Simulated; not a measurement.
Predict the output of the script below (Python API).

`frb.py`
```python
'''FRb(-) at several levels of theory.'''

import dft as az


def main() -> None:
    frb = (
        az.Crystal.molecule()
        .atom('Rb', (0.0, 0.0, 0.0))
        .atom('F', (0.0, 0.0, 2.775))
    )

    calculation = frb.calculation()
    calculation = calculation.basis(gaussian='def2-SVP')
    calculation = calculation.charge(-1)
    calculation = calculation.spin('collinear', total=1)

    methods = ['mp2', 'ccsd', 'ccsd_t', 'ccsdt']
    batch = az.Session.batch([calculation.correlation(m).input() for m in methods])
    reports = sorted(batch.plan().execute().molecular_reports, key=lambda each: each['member'])
    print(f'Hartree-Fock reference {reports[0]["reference_energy_ev"] / 27.211386246:.6f} Ha')
    best = reports[-1]['free_energy_ev'] - reports[-1]['reference_energy_ev']
    for method, each in zip(methods, reports):
        gained = each['free_energy_ev'] - each['reference_energy_ev']
        print(f'{method:8s} total {each["free_energy_ev"] / 27.211386246:.6f} Ha  correlation {gained:9.4f} eV  ({100 * gained / best:.1f} % of the last)')


if __name__ == '__main__':
    main()
```

```console
$ python frb.py
Hartree-Fock reference -123.178435 Ha
mp2      total -123.429852 Ha  correlation   -6.8414 eV  (95.9 % of the last)
ccsd     total -123.437120 Ha  correlation   -7.0392 eV  (98.7 % of the last)
ccsd_t   total -123.440270 Ha  correlation   -7.1249 eV  (99.9 % of the last)
ccsdt    total -123.440586 Ha  correlation   -7.1334 eV  (100.0 % of the last)
```

Total energies depend on the basis set; only differences at equal settings carry meaning. The geometry is a force-field or estimated start, not a minimum of this method, and the basis set is short of its limit. A lower total doesn't mark the better method: functionals have no common bound, and MP2 and coupled cluster aren't variational. def2 sets replace the cores of elements past krypton by effective core potentials. The species is open-shell (spin multiplicity 2). The spin state was assumed, and another may lie lower. Anions want diffuse functions, which this basis lacks.

(Lines on the test bed's own set-up are left out of the output.)

Time and hardware: the run behind this (2 atoms in its input) needed 25 s (wall time) on one thread of Intel Xeon 6975P-C (Granite Rapids). The host was shared, and the program was a development build.
